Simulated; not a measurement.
Run this with the program, Python API and show what comes out.

Script `c2h9asge_deck.py`:
```python
"""Run C2H9AsGe from an input written out key by key."""

import logging
import sys

import dft as az
import numpy as np
import pandas as pd

logging.basicConfig(stream=sys.stdout, format="[%(levelname)s] %(message)s")
logger = logging.getLogger("run")
logger.setLevel(logging.INFO)

DECK = """
crystal:
  periodic: [false, false, false]
  atoms:
    - { symbol: C, position_ang: [-1.2268, 1.0572, -0.8041] }
    - { symbol: C, position_ang: [-1.125, 0.145, 0.4094] }
    - { symbol: As, position_ang: [0.5476, 0.4957, 1.4018] }
    - { symbol: Ge, position_ang: [1.8878, -0.8488, -0.071] }
    - { symbol: H, position_ang: [-1.1981, 2.1203, -0.4847] }
    - { symbol: H, position_ang: [-2.184, 0.8674, -1.3337] }
    - { symbol: H, position_ang: [-0.3874, 0.8622, -1.5035] }
    - { symbol: H, position_ang: [-1.1618, -0.9175, 0.089] }
    - { symbol: H, position_ang: [-1.9841, 0.3384, 1.0857] }
    - { symbol: H, position_ang: [0.3001, -0.7058, 2.3715] }
    - { symbol: H, position_ang: [3.2616, -1.1242, 0.5917] }
    - { symbol: H, position_ang: [2.1019, -0.0958, -1.4086] }
    - { symbol: H, position_ang: [1.1682, -2.1942, -0.3434] }
basis:
  gaussian: { orbitals: def2-SVP, nuclear_model: gaussian }
hamiltonian:
  xc: r2scan
output:
  forces: true
"""

session = az.Session.from_yaml(DECK)
rep = session.plan(threads=1).execute().report

for key in ("converged", "free_energy_ev", "reference_energy_ev", "n_frozen", "n_occupied", "n_virtual"):
    logger.info(f"{key:22s} {rep[key]}")
symbols = ["C", "C", "As", "Ge", "H", "H", "H", "H", "H", "H", "H", "H", "H"]

logger.info("forces (eV/A)")
for symbol, f in zip(symbols, rep["forces_ev_ang"]):
    logger.info(f"  {symbol:2s} {f[0]:9.4f} {f[1]:9.4f} {f[2]:9.4f}")
charges = rep["charge_distribution"]
table = pd.DataFrame({"atom": symbols, "mulliken": charges["mulliken_charges_e"], "lowdin": charges["lowdin_charges_e"]})
print(table.round(3).to_string())
print("dipole (e A):", np.round(charges["dipole_moment_e_ang"], 4) + 0.0)
```

Output of `python c2h9asge_deck.py`:
```text
[INFO] converged              True
[INFO] free_energy_ev         -119562.11078202871
[INFO] reference_energy_ev    -119562.11078202871
[INFO] n_frozen               0
[INFO] n_occupied             [43, 43]
[INFO] n_virtual              [94, 94]
[INFO] forces (eV/A)
[INFO]   C    -0.1057    0.0232   -0.0543
[INFO]   C    -0.4920   -0.1120   -0.2860
[INFO]   As   -0.1487   -0.4091    0.7406
[INFO]   Ge    0.2877   -0.2086   -0.0393
[INFO]   H     0.0047   -0.2190   -0.2717
[INFO]   H     0.2819    0.1703   -0.0008
[INFO]   H    -0.2714    0.2063    0.0430
[INFO]   H    -0.0807    0.2307    0.2228
[INFO]   H     0.2757   -0.1546   -0.0228
[INFO]   H     0.2822    0.4550   -0.2903
[INFO]   H    -0.1598    0.0227   -0.1654
[INFO]   H     0.0083   -0.1351    0.1755
[INFO]   H     0.1179    0.1302   -0.0513
   atom  mulliken  lowdin
0     C    -0.077   0.004
1     C    -0.262  -0.115
2    As     0.037   0.172
3    Ge     0.178   0.059
4     H     0.054   0.009
5     H     0.053   0.009
6     H     0.049   0.005
7     H     0.070   0.007
8     H     0.070   0.010
9     H    -0.021  -0.018
10    H    -0.044  -0.044
11    H    -0.050  -0.047
12    H    -0.058  -0.049
dipole (e A): [-0.1878 -0.0605 -0.0967]
```

These settings explore the input space; basis and method may be short of convergence. The geometry is a force-field or estimated start, not a minimum of this method, and the basis set is short of its limit. The Löwdin charges here are taken after orthogonalising the functions within each atom; they differ from plain Löwdin charges, and their signs can be unphysical. Finished in 6.4 s on 1 thread of Intel(R) Xeon(R) 6975P-C (Granite Rapids) (shared host), peak memory 0.32 GiB.

(Lines on the test bed's own set-up are left out of the output.)
